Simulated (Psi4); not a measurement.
# B2H2F2 (SMILES BB(F)F) in Psi4

Wanted: the energy in a field of B2H2F2.

The results are computed with Psi4 1.11.

### Step 1. Starting point

The species is B2H2F2 (6 atoms), meant as a singlet with charge 0. As SMILES, `BB(F)F`. The shape is that of a GFN2-xTB optimisation. This is one conformer, not always the lowest.

Bond lengths: B1–B2 1.666 Å, B2–F3 1.327 Å, B2–F4 1.326 Å, B1–H5 1.168 Å, B1–H6 1.168 Å. Angles: B1–B2–F3 124.1°, B1–B2–F4 124.5°, F3–B2–F4 111.4°, B2–B1–H5 121.9°, B2–B1–H6 121.9°, H5–B1–H6 116.2°.

### Step 2. The input as written

b2f2h2.dat reads:

```
memory 1.6 GB

molecule system {
  B     -0.384060     0.723310    -0.312960
  B      0.345050    -0.650110     0.286370
  F      0.646000    -1.713150    -0.448520
  F      0.700630    -0.821130     1.551970
  H     -1.545580     0.840870    -0.348270
  H      0.237960     1.620200    -0.728600
  symmetry c1
  no_reorient
  no_com
}

set {
  basis DZ
  scf_type pk
  freeze_core true
  occ_tolerance 1e-06
  perturb_h true
  perturb_with dipole
  perturb_dipole [0.0, 0.0, 0.001]
  qc_module occ
}

energy_value, wavefunction = energy("fno-ccsd(t)", return_wfn=True)
print_variables()
```

The run is started by

```bash
$ psi4 -n 1 b2f2h2.dat b2f2h2.out
```

b2f2h2.out:

```text
Psi4 1.11 release

psi4.driver.p4util.exceptions.MissingMethodError: Method=fno-ccsd(t) is not available for any derivative level under conditions CC_TYPE=CONV, REFERENCE=RHF, FREEZE_CORE=TRUE, QC_MODULE=OCC. See Or did you mean? fno-qcisd(t)

Printing out the relevant lines from the Psithon --> Python processed input file:
    core.set_global_option("OCC_TOLERANCE", 1e-06)
    core.set_global_option("PERTURB_H", "true")
    core.set_global_option("PERTURB_WITH", "dipole")
    core.set_global_option("PERTURB_DIPOLE", [0.0, 0.0, 0.001])
    core.set_global_option("QC_MODULE", "occ")
--> energy_value, wavefunction = energy("fno-ccsd(t)", return_wfn=True)
    print_variables()

!----------------------------------------------------------------------------------!
!                                                                                  !
!  Method=fno-ccsd(t) is not available for any derivative level under conditions   !
!     CC_TYPE=CONV, REFERENCE=RHF, FREEZE_CORE=TRUE, QC_MODULE=OCC. See            !
!   !
!     Or did you mean? fno-qcisd(t)                                                !
!                                                                                  !
!----------------------------------------------------------------------------------!

    Psi4 run time: 0:00:00.16
```

Run time: 0.9 s. Hardware: 1 thread of Intel Xeon 6975P-C (Granite Rapids), shared host; peak memory 0.33 GiB.

### Step 3. Diagnosis

The input was rejected.

The log says `Method=fno-ccsd(t) is not available for any derivative level under conditions`. As typed, the program can't run this.
